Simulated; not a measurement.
# Alloy of GaAs and InAs (51 of 64 Ga sites exchanged), 128 atoms, part 3 of 4

PAW. The steps go on from the part before.

### 4 r²SCAN single point

File in.yaml:

```yaml
crystal:
  lattice:
    - [0.000000, 11.997005, 11.997005]
    - [11.997005, 0.000000, 11.997005]
    - [11.997005, 11.997005, 0.000000]
  atoms:
    - { symbol: In, position: [0.002249, 0.000315, 0.997292] }
    - { symbol: In, position: [0.498038, 0.002527, 0.999629] }
    - { symbol: In, position: [0.002482, 0.497864, 0.002240] }
    - { symbol: In, position: [0.249728, 0.252006, 0.243594] }
    - { symbol: In, position: [0.497690, 0.497318, 0.000206] }
    - { symbol: In, position: [0.752515, 0.248555, 0.251687] }
    - { symbol: In, position: [0.998328, 0.504304, 0.500216] }
    - { symbol: In, position: [0.248280, 0.752523, 0.250018] }
    - { symbol: In, position: [0.249642, 0.248271, 0.754331] }
    - { symbol: In, position: [0.500364, 0.499541, 0.500772] }
    - { symbol: In, position: [0.750739, 0.750221, 0.249322] }
    - { symbol: In, position: [0.247474, 0.750272, 0.752561] }
    - { symbol: In, position: [0.752739, 0.752697, 0.745092] }
    - { symbol: In, position: [0.000653, 0.000295, 0.253956] }
    - { symbol: In, position: [0.499559, 0.003081, 0.249609] }
    - { symbol: In, position: [0.748020, 0.249648, 0.998095] }
    - { symbol: In, position: [0.002542, 0.496944, 0.247899] }
    - { symbol: In, position: [0.250720, 0.749330, 0.000630] }
    - { symbol: In, position: [0.252468, 0.247508, 0.500455] }
    - { symbol: In, position: [0.499965, 0.500044, 0.249484] }
    - { symbol: In, position: [0.499830, 0.999940, 0.747862] }
    - { symbol: In, position: [0.754473, 0.245671, 0.500077] }
    - { symbol: In, position: [0.999900, 0.502326, 0.748007] }
    - { symbol: In, position: [0.245099, 0.752746, 0.500033] }
    - { symbol: In, position: [0.500119, 0.495314, 0.754971] }
    - { symbol: In, position: [0.004301, 0.248380, 0.001860] }
    - { symbol: In, position: [0.246432, 0.004276, 0.247963] }
    - { symbol: In, position: [0.748670, 0.998135, 0.255949] }
    - { symbol: In, position: [0.000058, 0.749915, 0.997950] }
    - { symbol: In, position: [0.997604, 0.245723, 0.502547] }
    - { symbol: In, position: [0.250271, 0.499743, 0.247446] }
    - { symbol: In, position: [0.499603, 0.752523, 0.000773] }
    - { symbol: In, position: [0.250155, 0.000360, 0.749522] }
    - { symbol: In, position: [0.502285, 0.245706, 0.500412] }
    - { symbol: In, position: [0.752943, 0.499580, 0.248194] }
    - { symbol: In, position: [0.753841, 0.000058, 0.748121] }
    - { symbol: In, position: [0.249762, 0.498032, 0.754744] }
    - { symbol: In, position: [0.502286, 0.752203, 0.500752] }
    - { symbol: In, position: [0.750200, 0.499986, 0.747994] }
    - { symbol: In, position: [0.749970, 0.001943, 0.996541] }
    - { symbol: In, position: [0.247607, 0.000120, 0.503201] }
    - { symbol: In, position: [0.499997, 0.248123, 0.249488] }
    - { symbol: In, position: [0.750196, 0.501715, 0.000528] }
    - { symbol: In, position: [0.998307, 0.750356, 0.253958] }
    - { symbol: In, position: [0.998256, 0.247567, 0.749236] }
    - { symbol: In, position: [0.247791, 0.502715, 0.500198] }
    - { symbol: In, position: [0.502544, 0.749888, 0.248100] }
    - { symbol: In, position: [0.499823, 0.250086, 0.754256] }
    - { symbol: In, position: [0.749992, 0.500280, 0.503099] }
    - { symbol: In, position: [0.997861, 0.754371, 0.747918] }
    - { symbol: In, position: [0.502703, 0.752288, 0.745646] }
    - { symbol: Ga, position: [0.996427, 0.999636, 0.499603] }
    - { symbol: Ga, position: [0.505275, 0.997849, 0.499634] }
    - { symbol: Ga, position: [0.750054, 0.247487, 0.751982] }
    - { symbol: Ga, position: [0.249661, 0.249020, 0.002541] }
    - { symbol: Ga, position: [0.997359, 0.002294, 0.746546] }
    - { symbol: Ga, position: [0.750308, 0.750132, 0.999598] }
    - { symbol: Ga, position: [0.750281, 0.754216, 0.499487] }
    - { symbol: Ga, position: [0.498292, 0.250823, 0.997639] }
    - { symbol: Ga, position: [0.995516, 0.755085, 0.499251] }
    - { symbol: Ga, position: [0.249160, 0.002239, 0.000260] }
    - { symbol: Ga, position: [0.002407, 0.247476, 0.250574] }
    - { symbol: Ga, position: [0.252256, 0.495146, 0.998971] }
    - { symbol: Ga, position: [0.752004, 0.996145, 0.499261] }
    - { symbol: As, position: [0.070647, 0.058196, 0.061975] }
    - { symbol: As, position: [0.558737, 0.072488, 0.059323] }
    - { symbol: As, position: [0.073832, 0.559254, 0.058259] }
    - { symbol: As, position: [0.055455, 0.054618, 0.567392] }
    - { symbol: As, position: [0.311371, 0.311563, 0.311621] }
    - { symbol: As, position: [0.560472, 0.562841, 0.061331] }
    - { symbol: As, position: [0.570533, 0.054776, 0.556820] }
    - { symbol: As, position: [0.823862, 0.309751, 0.308816] }
    - { symbol: As, position: [0.057963, 0.575853, 0.558867] }
    - { symbol: As, position: [0.313084, 0.814897, 0.310712] }
    - { symbol: As, position: [0.309238, 0.308762, 0.823940] }
    - { symbol: As, position: [0.561038, 0.562735, 0.565469] }
    - { symbol: As, position: [0.809411, 0.809138, 0.321411] }
    - { symbol: As, position: [0.808828, 0.310033, 0.808093] }
    - { symbol: As, position: [0.314028, 0.812189, 0.811998] }
    - { symbol: As, position: [0.808950, 0.810519, 0.821132] }
    - { symbol: As, position: [0.056478, 0.068748, 0.320128] }
    - { symbol: As, position: [0.316604, 0.313792, 0.051829] }
    - { symbol: As, position: [0.559700, 0.059411, 0.322136] }
    - { symbol: As, position: [0.813703, 0.311275, 0.061905] }
    - { symbol: As, position: [0.062303, 0.561633, 0.312042] }
    - { symbol: As, position: [0.309228, 0.822759, 0.060132] }
    - { symbol: As, position: [0.060155, 0.058295, 0.806367] }
    - { symbol: As, position: [0.312487, 0.312275, 0.564651] }
    - { symbol: As, position: [0.564070, 0.561047, 0.312377] }
    - { symbol: As, position: [0.809276, 0.810399, 0.058649] }
    - { symbol: As, position: [0.564421, 0.061980, 0.810373] }
    - { symbol: As, position: [0.807641, 0.309710, 0.573360] }
    - { symbol: As, position: [0.061618, 0.564304, 0.812788] }
    - { symbol: As, position: [0.312631, 0.811112, 0.563631] }
    - { symbol: As, position: [0.562349, 0.563690, 0.811874] }
    - { symbol: As, position: [0.815298, 0.815936, 0.553647] }
    - { symbol: As, position: [0.069345, 0.305980, 0.070451] }
    - { symbol: As, position: [0.310766, 0.063407, 0.313049] }
    - { symbol: As, position: [0.557924, 0.307416, 0.059682] }
    - { symbol: As, position: [0.810964, 0.059535, 0.321240] }
    - { symbol: As, position: [0.061185, 0.811762, 0.064503] }
    - { symbol: As, position: [0.062508, 0.313310, 0.560343] }
    - { symbol: As, position: [0.311735, 0.563583, 0.310732] }
    - { symbol: As, position: [0.571621, 0.811972, 0.058913] }
    - { symbol: As, position: [0.309292, 0.058949, 0.821587] }
    - { symbol: As, position: [0.563867, 0.309972, 0.563974] }
    - { symbol: As, position: [0.813866, 0.561263, 0.313510] }
    - { symbol: As, position: [0.818357, 0.068709, 0.805825] }
    - { symbol: As, position: [0.053552, 0.819703, 0.556123] }
    - { symbol: As, position: [0.309908, 0.559695, 0.821747] }
    - { symbol: As, position: [0.570885, 0.819155, 0.555949] }
    - { symbol: As, position: [0.811698, 0.563242, 0.811676] }
    - { symbol: As, position: [0.306230, 0.068534, 0.056957] }
    - { symbol: As, position: [0.812592, 0.060284, 0.065655] }
    - { symbol: As, position: [0.059318, 0.307207, 0.311137] }
    - { symbol: As, position: [0.308546, 0.558637, 0.058293] }
    - { symbol: As, position: [0.324892, 0.057496, 0.560076] }
    - { symbol: As, position: [0.563586, 0.311803, 0.311440] }
    - { symbol: As, position: [0.811991, 0.571297, 0.059012] }
    - { symbol: As, position: [0.816784, 0.054130, 0.557134] }
    - { symbol: As, position: [0.059383, 0.810970, 0.321780] }
    - { symbol: As, position: [0.060581, 0.312563, 0.812113] }
    - { symbol: As, position: [0.311162, 0.562944, 0.565183] }
    - { symbol: As, position: [0.562433, 0.814160, 0.311884] }
    - { symbol: As, position: [0.570095, 0.304847, 0.819121] }
    - { symbol: As, position: [0.808598, 0.575161, 0.559245] }
    - { symbol: As, position: [0.057745, 0.823696, 0.808301] }
    - { symbol: As, position: [0.564073, 0.812045, 0.812122] }
kpoints:
  mp_grid: { grid: [1, 1, 1] }
hamiltonian:
  xc: r2scan
scf:
  occupations: { method: fermi_dirac, width: 0.01 }
output:
  forces: true
  eigenvalues: true
  populations: true
  eigenstates: { kpoints: [[0, 0, 0]], e_range: [-6.0, 6.0], localisation: true }
```

Started as:

```
$ dft run in.yaml --threads 32 --pin off --max-ram 171000MiB --runs-dir r --events-out ev --progress --plain --backend cuda --devices 0,
```

Output:

```text
Pseudopotentials: kind: paw
Functional definition: r2SCAN
  parameter k0 = 0.174
  parameter k1 = 0.065
  parameter a1 = 4.9479
  exchange = r2scan_x(k0 = k0, k1 = k1, a1 = a1)
  correlation = r2scan_c
Crystal: 128 atoms, lattice volume = 3453.413 Å³
Basis set: ecut = 500 eV, 87651 PW (Γ), exchange–correlation on 500×500×500 points (64 copies of the dense FFT grid, shifted against one another)
Bands: 1076, of which v1, the nominal top of the filled ones, is band 896 counted from 1 (895 counted from 0)
Symmetry: 1 space group operations
Space group: P1 (ITA 1), of the structure as read, at distance tolerance 1.5e-4 Å
k-points: 1
Non-local potential: In, projectors of the file, l = 0: 2, l = 1: 2, l = 2: 2, l = 3: 2
Non-local potential: Ga, projectors of the file, l = 0: 2, l = 1: 2, l = 2: 3, l = 3: 1
Non-local potential: As, projectors of the file, l = 0: 2, l = 1: 2, l = 2: 3, l = 3: 1
PAW form: soft (Blöchl's): semilocal exchange-correlation on the pseudo side does not see the compensation charge
PAW frozen core: In, regenerated for the run's functional (the file was generated under x = pbe(κ = 0.804, μ = 0.2195149727645171), c = pbe(β = 0.06672455060314922))
PAW frozen core: Ga, regenerated for the run's functional (the file was generated under x = pbe(κ = 0.804, μ = 0.2195149727645171), c = pbe(β = 0.06672455060314922))
PAW frozen core: As, regenerated for the run's functional (the file was generated under x = pbe(κ = 0.804, μ = 0.2195149727645171), c = pbe(β = 0.06672455060314922))
PAW one-centre angular grid: In, 590 points (default); XC on 289 of its mesh's 2783 points in the sphere
PAW one-centre angular grid: Ga, 590 points (default); XC on 160 Gauss nodes
PAW one-centre angular grid: As, 590 points (default); XC on 160 Gauss nodes
Initial density: superposition of atomic densities (neutral atoms: chi_scale 0, normalization atom), corrected by the library's trained network
Initial wavefunctions: pseudopotential atomic-orbital guess
Functional: x = r2scan, c = r2scan; τ floored in thin density (d = 2e-4 eV/Å³)
SCF iter   1: F=—  HF=-646850.312951 eV  |F-HF|=—  |Δ(HF+E_count)|=         —  Δρ=7.26e-3  dr2=1.07e0  dr2_τ=5.12e-1  ethr=1.77e-3  ⟨swp⟩=6.0  Hψ=4131  notcnv=0  defer=42
preconditioner: auto → Resta (q_TF=auto, 2.446 Å⁻¹)  ε∞=3.1  [insulator: Δε(μ)=0.180 eV  Ē_g=14.692 eV  σ=0.010 eV  W_gap=1.00  n_scr=868 (ndim 8)  ℏωp=21.4 eV  f_vac=0.103  D(μ)=0.07/eV (n_scr^D=0)  ε∞_Penn≈3.1]
SCF iter   2: F=—  HF=-646850.873209 eV  |F-HF|=—  |Δ(HF+E_count)|=   5.60e-1  Δρ=3.08e-3  dr2=2.18e-1  dr2_τ=5.43e-3  ethr=5.96e-5  ⟨swp⟩=3.0  Hψ=2145  notcnv=0  defer=174
SCF iter   3: F=—  HF=-646850.892197 eV  |F-HF|=—  |Δ(HF+E_count)|=   1.90e-2  Δρ=1.41e-3  dr2=4.73e-2  dr2_τ=7.96e-4  ethr=1.22e-5  ⟨swp⟩=2.0  Hψ=1484  notcnv=0  defer=174
SCF iter   4: F=—  HF=-646850.900669 eV  |F-HF|=—  |Δ(HF+E_count)|=   8.47e-3  Δρ=2.92e-4  dr2=2.84e-3  dr2_τ=7.04e-5  ethr=2.64e-6  ⟨swp⟩=2.0  Hψ=1484  notcnv=0  defer=174
SCF iter   5: F=—  HF=-646850.890237 eV  |F-HF|=—  |Δ(HF+E_count)|=   1.04e-2  Δρ=1.11e-4  dr2=4.18e-4  dr2_τ=8.18e-6  ethr=1.58e-7  ⟨swp⟩=2.0  Hψ=1478  notcnv=0  defer=174
SCF iter   6: F=—  HF=-646850.890471 eV  |F-HF|=—  |Δ(HF+E_count)|=   2.34e-4  Δρ=4.13e-5  dr2=7.06e-5  dr2_τ=1.12e-6  ethr=2.34e-8  ⟨swp⟩=2.0  Hψ=1798  notcnv=0  defer=174
SCF iter   7: F=—  HF=-646850.897065 eV  |F-HF|=—  |Δ(HF+E_count)|=   6.59e-3  Δρ=8.83e-6  dr2=3.99e-6  dr2_τ=4.45e-8  ethr=3.94e-9  ⟨swp⟩=2.0  Hψ=1478  notcnv=0  defer=174
SCF iter   8: F=—  HF=-646850.897067 eV  |F-HF|=—  |Δ(HF+E_count)|=   2.45e-6  Δρ=3.09e-6  dr2=1.05e-6  dr2_τ=8.01e-9  ethr=2.23e-10  ⟨swp⟩=2.0  Hψ=1798  notcnv=0  defer=174
SCF iter   9: F=-646850.897067 eV  HF=-646850.897067 eV  |F-HF|=3.73e-9  |Δ(HF+E_count)|=   2.47e-7  Δρ=1.25e-6  dr2=8.00e-8  dr2_τ=9.15e-10  ethr=5.58e-12  ⟨swp⟩=10.0  Hψ=6624  notcnv=0
SCF 1 converged in 9 iterations: F = -646850.897067 eV  dr2 = 8.00e-8
NSCF: frozen V_eff on 1 k-points
SCF converged after 9 iterations
Free energy (F): -646850.897067 eV
Harris-Foulkes:  -646850.897067 eV  (|F-HF|=3.73e-9)
Internal energy: -646850.897047 eV  (E = F + TS)
E sigma→0 (E₀):  -646850.897057 eV
Entropy (-TS):   -0.000020 eV (-0.000 meV/atom)
Fermi energy:    7.648307 eV
--- Per-component energies (eV) ---
  E_band       = -21371.284106
  E_kinetic    = 20527.102548
  E_local      = -220727.732419  (includes V_loc(G=0)·N_el)
  E_nonlocal   = -18542.052676
  E_hartree    = 107901.003637
  E_xc         = -15786.148935
  E_vxc        = -11581.963247  (∫ρ·V_xc dr)
  E_paw        = -357800.930203  (= ΣΔE_a)
  E_vpaw       = -7543.400224  (= ΣTr[D̂ρ^β])
  E_aug_tail   = -0.000522  (compensation charges beyond the density's cutoff)
  E_vtau       = 694.774696  (kinetic-family band-sum trace: ∫τ·v_τ [+ j·A + Jᵃ·Aᵃ] dr)
  E_ewald      = -162369.617311
  E_core_change = -52.521166  (= ΣΔE_core)
  E_smearing   = -0.000020  (= −TS)
  E_closure    = 0.000000  (closes the sum)
  Σ components = -646850.897067   (vs F -646850.897067, Δ=0.00e0)
--- Forces (eV/Å), atoms counted from 1 ---
  atom   1  In    -0.02274082    -0.00148824    -0.02006993
  atom   2  In    -0.00569426    -0.02631226     0.01366588
  atom   3  In    -0.02342978    -0.00470058     0.02262920
  atom   4  In    -0.00968752     0.00870028    -0.02587522
  atom   5  In    -0.00647656    -0.02087525    -0.03083170
  atom   6  In    -0.01560599    -0.01741483     0.01015277
  atom   7  In    -0.01058067    -0.02997085     0.02044696
  atom   8  In    -0.01313651    -0.00151073     0.00146896
  atom   9  In     0.01546092    -0.00617446    -0.03065747
  atom  10  In    -0.02088938    -0.02242980    -0.02344808
  atom  11  In    -0.01318744    -0.00528314    -0.03578274
  atom  12  In    -0.00860307    -0.01148874     0.00082939
  atom  13  In     0.02641138     0.02586241    -0.04458150
  atom  14  In     0.01586810     0.00025951    -0.00146262
  atom  15  In     0.01841680    -0.00092397    -0.03888035
  atom  16  In    -0.00523610    -0.00982223    -0.01528737
  atom  17  In    -0.00754269     0.01138475    -0.02253399
  atom  18  In    -0.00275354    -0.02125383    -0.01118340
  atom  19  In    -0.00478003    -0.01554547    -0.01042154
  atom  20  In    -0.01506564    -0.01142973    -0.01953581
  atom  21  In    -0.01720491     0.00841480     0.00867356
  atom  22  In     0.01131786    -0.01082369    -0.04002834
  atom  23  In     0.00197671    -0.01162986    -0.02587729
  atom  24  In    -0.02202114    -0.00784864    -0.00110248
  atom  25  In    -0.00863308    -0.01736916     0.02651792
  atom  26  In    -0.00793002    -0.00878290    -0.00931665
  atom  27  In    -0.00515386     0.00202031    -0.00915891
  atom  28  In    -0.01319911     0.00824912     0.00225937
  atom  29  In     0.00510378    -0.01821252     0.00194743
  atom  30  In    -0.01694027    -0.00525922    -0.00482802
  atom  31  In    -0.03285990    -0.01906404    -0.02231371
  atom  32  In    -0.03178043    -0.00377034     0.00155888
  atom  33  In     0.00282393     0.00188333    -0.02642355
  atom  34  In    -0.01648365    -0.00385137    -0.00254917
  atom  35  In     0.00169481     0.00147056    -0.00065236
  atom  36  In    -0.01518219    -0.03107242    -0.00810160
  atom  37  In     0.00886533    -0.01008254    -0.03524585
  atom  38  In    -0.01496762    -0.01463252     0.00424349
  atom  39  In     0.00062510    -0.02412275    -0.01330927
  atom  40  In    -0.00344023     0.01160138    -0.00784918
  atom  41  In    -0.03326901     0.00218233    -0.00306107
  atom  42  In    -0.00569724    -0.02397454    -0.01278307
  atom  43  In    -0.02163442    -0.02757266    -0.01909899
  atom  44  In    -0.00480210     0.00163362    -0.02268596
  atom  45  In    -0.02304404    -0.02181045    -0.01263690
  atom  46  In    -0.01666441    -0.01472551    -0.00408505
  atom  47  In     0.00091184    -0.00100458    -0.00873214
  atom  48  In    -0.03838841     0.02629812    -0.01468318
  atom  49  In     0.01232957    -0.02869221     0.00234978
  atom  50  In    -0.00127367    -0.02569198    -0.01266440
  atom  51  In    -0.00318280     0.01132740    -0.02520155
  atom  52  Ga     0.00148561     0.00462063    -0.04833417
  atom  53  Ga    -0.00667757     0.00598153     0.01563244
  atom  54  Ga    -0.00705771     0.00371194     0.02284151
  atom  55  Ga    -0.03264513    -0.01029223     0.03553805
  atom  56  Ga    -0.02365104    -0.00467075     0.01184480
  atom  57  Ga    -0.00075618    -0.00853585     0.00500976
  atom  58  Ga    -0.01064050    -0.00549331     0.04324052
  atom  59  Ga    -0.01687079     0.01395434    -0.00891116
  atom  60  Ga     0.00184138    -0.03184427     0.02101048
  atom  61  Ga    -0.00071877    -0.01390158     0.00240362
  atom  62  Ga     0.03021857     0.01061759    -0.00244913
  atom  63  Ga    -0.00450299    -0.01812811     0.01784030
  atom  64  Ga    -0.04104677     0.00975006    -0.00077502
  atom  65  As    -0.05283918     0.02015647     0.04685054
  atom  66  As     0.03756417    -0.05785375     0.02463297
  atom  67  As    -0.04690236     0.02080412     0.02827564
  atom  68  As     0.04441442     0.03930206    -0.06376067
  atom  69  As     0.01674522    -0.00004767     0.01907696
  atom  70  As     0.02736663     0.02521995     0.00399009
  atom  71  As    -0.03406799     0.01588936     0.01914138
  atom  72  As    -0.04280119     0.01368459     0.04561906
  atom  73  As     0.01662419    -0.03244038     0.02278767
  atom  74  As     0.00315780     0.02097816     0.00783016
  atom  75  As     0.04483654     0.02057649    -0.05481849
  atom  76  As     0.00827811     0.02399951     0.01617068
  atom  77  As     0.03757318     0.03253175    -0.02617273
  atom  78  As    -0.00009905     0.00450458     0.00711501
  atom  79  As     0.00358310     0.00551566     0.01527039
  atom  80  As     0.02171994     0.03428553    -0.03773794
  atom  81  As     0.03197338    -0.02505410    -0.01618254
  atom  82  As    -0.02407800    -0.01187208     0.04696510
  atom  83  As     0.02706380     0.02903351    -0.04424815
  atom  84  As     0.01849694     0.00448328     0.01162627
  atom  85  As     0.02064123     0.02011288     0.00139078
  atom  86  As     0.03049955    -0.03588407     0.01916521
  atom  87  As    -0.00146965     0.00101880     0.02675529
  atom  88  As     0.01314715     0.00524603     0.00536177
  atom  89  As     0.02170616     0.01633492     0.01680469
  atom  90  As     0.00549888     0.01139884     0.01054340
  atom  91  As     0.01870039     0.00223622     0.01785869
  atom  92  As     0.03285593     0.03643552    -0.05680955
  atom  93  As     0.00764908     0.02912818     0.00853588
  atom  94  As     0.02894456     0.00698598     0.00552098
  atom  95  As    -0.00136076    -0.00159622     0.01808592
  atom  96  As    -0.02921206    -0.03879432     0.05423904
  atom  97  As    -0.01300333     0.03924448    -0.02950605
  atom  98  As    -0.00997262     0.01008471     0.03243543
  atom  99  As     0.02731148     0.00932900     0.00291144
  atom 100  As     0.03095268     0.03296090    -0.05082435
  atom 101  As     0.02565721    -0.00483151    -0.00042391
  atom 102  As    -0.00637754     0.01824033     0.00538419
  atom 103  As     0.01388417     0.01295351     0.02549986
  atom 104  As    -0.05271689     0.04658514     0.01491672
  atom 105  As     0.05228871     0.01819738    -0.04630050
  atom 106  As     0.00521038     0.00969851     0.02759305
  atom 107  As     0.01547542    -0.00044146     0.00762956
  atom 108  As    -0.02146601    -0.02610487     0.05293394
  atom 109  As     0.04619991    -0.04661530     0.03807169
  atom 110  As     0.04349245     0.03469820    -0.04620964
  atom 111  As    -0.02349072    -0.02641738     0.03681202
  atom 112  As    -0.00116054     0.03734001     0.01843370
  atom 113  As     0.03106530    -0.03454434     0.02317753
  atom 114  As    -0.00518439     0.02184013    -0.01189513
  atom 115  As     0.00899087    -0.01017076     0.01129703
  atom 116  As    -0.00293376     0.02620353    -0.00013366
  atom 117  As    -0.04016957     0.01708571     0.01753552
  atom 118  As     0.01036462    -0.00100589     0.02430680
  atom 119  As     0.04270954    -0.04556038     0.02207419
  atom 120  As    -0.02728687     0.04499388     0.02752501
  atom 121  As     0.02986471     0.03143761    -0.05234961
  atom 122  As     0.01241474     0.02484312     0.01690575
  atom 123  As    -0.00194445     0.00891633     0.02390329
  atom 124  As     0.00399066     0.01362062     0.00802605
  atom 125  As    -0.01848575     0.04642601    -0.02525325
  atom 126  As     0.02669322    -0.04817853     0.01676748
  atom 127  As     0.02371002    -0.04044388     0.03358902
  atom 128  As     0.01609193     0.00285994     0.01658442
  max |Σ_I F_I| component: 7.41e-6 eV/Å
--- Band table (eV) ---
  k-point 0: bands = [... 884 lower levels ..., "6.9528", "6.9663", "6.9846", "6.9919", "7.0031", "7.0087", "7.0278", "7.0446", "7.0639", "7.5307", "7.5367", "7.5408", "7.7487", "8.6994", "8.7244", "8.7474", "8.8140", "8.9198", "9.0402", "9.0678", "9.0872", "9.1155", "9.1271", "9.1931", ... 168 higher levels ...]
--- Löwdin populations: 128 sites ---
  site symbol       q [e]
     0     In     12.6272
     1     In     12.6287
[... 126 atoms left out ...]
  spilling = 0.001394 (of n_electrons = 1792.000000)
```

Run time: 16 s. Hardware: 1 × NVIDIA GB300 Max-Q with 32 threads of Arm Neoverse-V2, shared host; peak host memory 10 GiB.

Top filled level 7.541 eV, lowest empty level 7.749 eV: 0.21 eV apart at the Γ point alone.

Frontier states and how far they spread:

```csv
level (eV),spin,filling,atoms sharing it,main element,its share,largest atom
-0.53,both,2.00,72.1,As,0.75,–
-0.51,both,2.00,69.3,As,0.75,–
-0.50,both,2.00,72.1,As,0.75,–
-0.48,both,2.00,54.5,As,0.75,–
-0.01,both,2.00,92.2,As,0.79,–
0.00,both,2.00,92.7,As,0.79,–
0.00,both,2.00,91.8,As,0.79,–
0.21,both,0.00,119.4,In,0.46,–
```

The largest force by r²SCAN is only 0.09 eV/Å (on As68), so the positions lie close to this level's own in this cell.

[end of part 3 of 4]
